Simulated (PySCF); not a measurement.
# IrF6−: ligand-field states, spin distribution

What do calculations give for the ligand-field states, spin distribution of IrF6−?

Computed with PySCF 2.14.0 and routines of our own; the level stands in each step. Atoms count from 0.

## Step 1: The system as given

7 atoms, charge -1, states of the metal's open shell are computed; geometry from: model start, shaken.

## Step 2: Geometry optimisation at PBE0-D3(BJ)/def2-TZVP

The job: settings as JSON, then the geometry in Å.

```
{"job": {"xc": "PBE0", "basis": "def2-TZVP", "d3": "d3bj", "grid": 1, "maxiter": 45, "kind": "geom"}, "charge": -1, "metal": "Ir", "open_shell": "d4"}
Ir     0.000020     0.004480    -0.004110
F     -0.013360    -0.006820     1.855130
F      0.000900     0.020100    -1.877380
F      1.860690     0.007350     0.005350
F     -1.868420    -0.013960    -0.000440
F      0.010430     1.849840    -0.006860
F     -0.028520    -1.889340    -0.027630
```

Run with:

```
$ OMP_NUM_THREADS=1 python lf_run.py task.json out
```

The driver reads the jobs from task.json and runs them one after another.

The log of the run:

```text
step   0  E = -703.24469752  max force = 0.025443
step   1  E = -703.24619030  max force = 0.008671
step   2  E = -703.24638304  max force = 0.005515
step   3  E = -703.24694113  max force = 0.002096
step   4  E = -703.24696376  max force = 0.000702
step   5  E = -703.24697123  max force = 0.000474
step   6  E = -703.24697431  max force = 0.000455
step   7  E = -703.24697529  max force = 0.000053
optimisation converged
```

It took 5.1 min on 1 thread of Arm Neoverse V1, shared host; peak memory 0.96 GiB.

Along the way:

```csv
step,energy from step 0 (eV),largest force component (eV/Å)
0,0.0000,1.3083
1,-0.0406,0.4459
2,-0.0459,0.2836
3,-0.0611,0.1078
4,-0.0617,0.0361
5,-0.0619,0.0244
6,-0.0620,0.0234
7,-0.0620,0.0027
```

Distances of close pairs at the start and the end, largest changes first:

```csv
bond,before (Å),after (Å),change (Å)
Ir0–F1,1.859,1.900,+0.041
Ir0–F5,1.845,1.882,+0.037
Ir0–F2,1.873,1.900,+0.027
Ir0–F3,1.861,1.873,+0.012
Ir0–F6,1.894,1.882,-0.012
Ir0–F4,1.869,1.873,+0.004
```

Where it ended (Å):

```csv
atom,x (Å),y (Å),z (Å)
Ir0,-0.0054,-0.0040,-0.0080
F1,-0.0109,-0.0167,1.8921
F2,0.0001,0.0090,-1.9081
F3,1.8674,0.0175,-0.0033
F4,-1.8782,-0.0260,-0.0128
F5,0.0275,1.8778,0.0059
F6,-0.0388,-1.8860,-0.0218
```

```csv
at the end point,value
"rotational constants (GHz, main isotopes)","1.892, 1.886, 1.837"
⟨S²⟩,2.005
```

## Step 3: Ligand-field states: state-averaged CASSCF in dichloromethane

The job: settings as JSON, then the geometry in Å.

```
{"job": {"kind": "lf", "basis": {"metal": "x2c-TZVPall", "ligand": "x2c-SVPall"}, "nevpt": true, "solvent": "dichloromethane"}, "charge": -1, "metal": "Ir", "open_shell": "d4"}
Ir     0.000000     0.000000     0.000000
F     -0.000000     1.884946     0.000000
F      0.000000    -1.884946    -0.000000
F     -0.000000    -0.000000     1.884946
F      0.000000     0.000000    -1.884946
F      1.884946     0.000000    -0.000000
F     -1.884946    -0.000000     0.000000
```

Level: state-averaged CASSCF of the metal d shell, SC-NEVPT2 on the averaged canonical orbitals, state-interaction spin-orbit coupling.

The log of the run:

```text
basis functions 165, electrons 132, active (4e, 5o)
stage 1: DIIS on the effective Fock matrix, level shift 0.30
cycle   1  E = -18420.0203152160  dE = -1.842e+04  max|g| = 1.581e+00
cycle   2  E = -18420.7621247511  dE = -7.418e-01  max|g| = 1.201e+00
cycle   3  E = -18422.6634294724  dE = -1.901e+00  max|g| = 5.590e-01
cycle   4  E = -18423.0204324476  dE = -3.570e-01  max|g| = 2.380e-01
cycle   5  E = -18423.0605330912  dE = -4.010e-02  max|g| = 1.761e-01
cycle   6  E = -18423.0916674372  dE = -3.113e-02  max|g| = 5.395e-02
cycle   7  E = -18423.0959478736  dE = -4.280e-03  max|g| = 1.566e-02
cycle   8  E = -18423.0965948630  dE = -6.470e-04  max|g| = 1.058e-02
cycle   9  E = -18423.0967802838  dE = -1.854e-04  max|g| = 5.423e-03
cycle  10  E = -18423.0968108693  dE = -3.059e-05  max|g| = 4.143e-03
cycle  11  E = -18423.0968273015  dE = -1.643e-05  max|g| = 1.793e-03
cycle  12  E = -18423.0968307565  dE = -3.455e-06  max|g| = 1.573e-03
cycle  13  E = -18423.0968324061  dE = -1.650e-06  max|g| = 1.051e-03
cycle  14  E = -18423.0968331433  dE = -7.372e-07  max|g| = 6.710e-04
cycle  15  E = -18423.0968334295  dE = -2.863e-07  max|g| = 4.332e-04
cycle  16  E = -18423.0968335512  dE = -1.216e-07  max|g| = 2.602e-04
cycle  17  E = -18423.0968335986  dE = -4.747e-08  max|g| = 1.782e-04
cycle  18  E = -18423.0968336192  dE = -2.055e-08  max|g| = 1.215e-04
cycle  19  E = -18423.0968336282  dE = -9.040e-09  max|g| = 7.877e-05
cycle  20  E = -18423.0968336321  dE = -3.929e-09  max|g| = 5.325e-05
cycle  21  E = -18423.0968336339  dE = -1.721e-09  max|g| = 3.541e-05
cycle  22  E = -18423.0968336346  dE = -7.421e-10  max|g| = 2.366e-05
cycle  23  E = -18423.0968336349  dE = -3.347e-10  max|g| = 1.585e-05
cycle  24  E = -18423.0968336351  dE = -1.528e-10  max|g| = 1.065e-05
cycle  25  E = -18423.0968336352  dE = -7.276e-11  max|g| = 7.123e-06
converged average energy = -18423.0968336352

 mult deg   label        CASSCF/cm-1   NEVPT2/cm-1
   3   3   3T1g                0.0           0.0
   1   3   1T2g             8281.6        7605.9
   1   2   1Eg              9831.4        8397.4
   1   1   1A1g            20258.3       17723.1
   5   2   5Eg             22988.6       26107.4
   3   2   3Eg             36127.9       37679.9
   3   3   3T1g            37392.5       39090.6
   3   3   3T2g            37997.3       39751.6
   3   1   3A1g            39220.7       40400.9
   3   1   3A2g            40478.6       41364.1
   3   2   3Eg             41421.4       41749.8
   1   3   1T2g            43661.1       44726.6
   1   1   1A2g            43888.2       44855.5
   1   3   1T1g            45368.3       46013.0
   1   2   1Eg             46955.5       46798.9
   3   3   3T2g            52759.8       49771.6
   3   3   3T1g            52743.3       50376.3
   1   1   1A1g            52714.2       50428.1
   1   3   1T1g            59590.3       55554.9
   1   3   1T2g            61091.2       56794.0
   5   3   5T2g            61632.2       67335.5
   3   3   3T1g            75788.1       78531.9
   3   3   3T2g            75598.3       78873.7
   3   3   3T2g            81104.3       81153.8
   3   2   3Eg             79061.3       81182.4
   3   3   3T1g            80439.4       81670.2
   1   3   1T2g            81150.4       83892.0
   1   2   1Eg             82935.9       84436.6
   1   1   1A1g            83894.0       84963.3
   1   3   1T2g            88279.6       87795.0
   1   3   1T1g            90614.3       88875.1
   1   1   1A2g            91126.8       89106.8
   3   3   3T1g            96259.8       91064.4
   3   1   3A2g            93645.6       92044.7
   1   2   1Eg             99132.2       95136.2
   1   3   1T2g           107199.8       99352.8
   1   2   1Eg            117479.0      105221.5
   1   1   1A1g           123672.3      111106.0
   3   3   3T1g           117826.3      120198.7
   3   3   3T2g           124304.1      124235.1
   1   3   1T1g           122185.1      124852.2
   1   3   1T2g           133830.0      131256.9
   1   1   1A1g           165663.3      166201.0

spin-orbit levels / cm-1
      0.00  x1  3T1g 0.86 1A1g 0.08 5Eg 0.03
   4402.45  x3  3T1g 0.95
   7212.20  x3  3T1g 0.77 1T2g 0.19
   7480.26  x2  3T1g 0.82 1Eg 0.13
  15699.98  x3  1T2g 0.76 3T1g 0.19
  16187.39  x2  1Eg 0.83 3T1g 0.14
  26233.30  x1  1A1g 0.85 3T1g 0.09 3T1g 0.04
  32947.11  x1  5Eg 0.95 3T2g 0.03
  32995.85  x3  5Eg 0.92
  33063.66  x2  5Eg 0.91
  33112.89  x3  5Eg 0.88
  33216.31  x1  5Eg 0.86 3T1g 0.04 3T1g 0.04
  42009.28  x3  3Eg 0.43 3T1g 0.24 3T2g 0.14
  43821.79  x1  3T1g 0.85 5Eg 0.07 1A1g 0.04
  44348.39  x3  3Eg 0.75 3Eg 0.07 3A2g 0.03
  44457.25  x3  3T1g 0.43 3T2g 0.18 3Eg 0.16
  45272.68  x2  3T2g 0.77 3T1g 0.06 3T1g 0.05
  46472.25  x3  3T2g 0.57 3Eg 0.30 3T1g 0.07
  46586.71  x3  3T2g 0.35 3Eg 0.32 1T2g 0.11
  47278.77  x3  3A2g 0.35 3T1g 0.30 3T2g 0.10
  48004.27  x3  3A1g 0.78 3T1g 0.13
  48130.32  x2  3T1g 0.87 3T2g 0.05
  48219.37  x3  3A2g 0.44 3T1g 0.37
  49376.32  x3  3Eg 0.91 3T1g 0.03
  49485.49  x1  3T2g 0.77 1A2g 0.17 3T2g 0.04
  49701.99  x3  3Eg 0.38 3T2g 0.32 3T1g 0.18
```

Run time: 29 s. Hardware: 1 thread of Arm Neoverse V1, shared host; peak memory 0.62 GiB.

Warnings kept with the result: strongly covalent, metal-shell active space is small for this complex.

In short:

```csv
quantity,value
spin-orbit constant ζ,4014 cm⁻¹
```

Powder susceptibility:

```csv
T (K),χT (cm³ K/mol),μ(eff)
2,0.001,0.09
5,0.003,0.15
10,0.005,0.21
20,0.011,0.29
30,0.016,0.36
50,0.027,0.47
75,0.041,0.57
100,0.054,0.66
150,0.082,0.81
200,0.109,0.93
250,0.136,1.04
300,0.164,1.14
```

The fields below are evaluated on a grid from the run's orbitals.

The spin density lies nearest to Ir0 78 %.

(Part 1 of 3 ends here.)
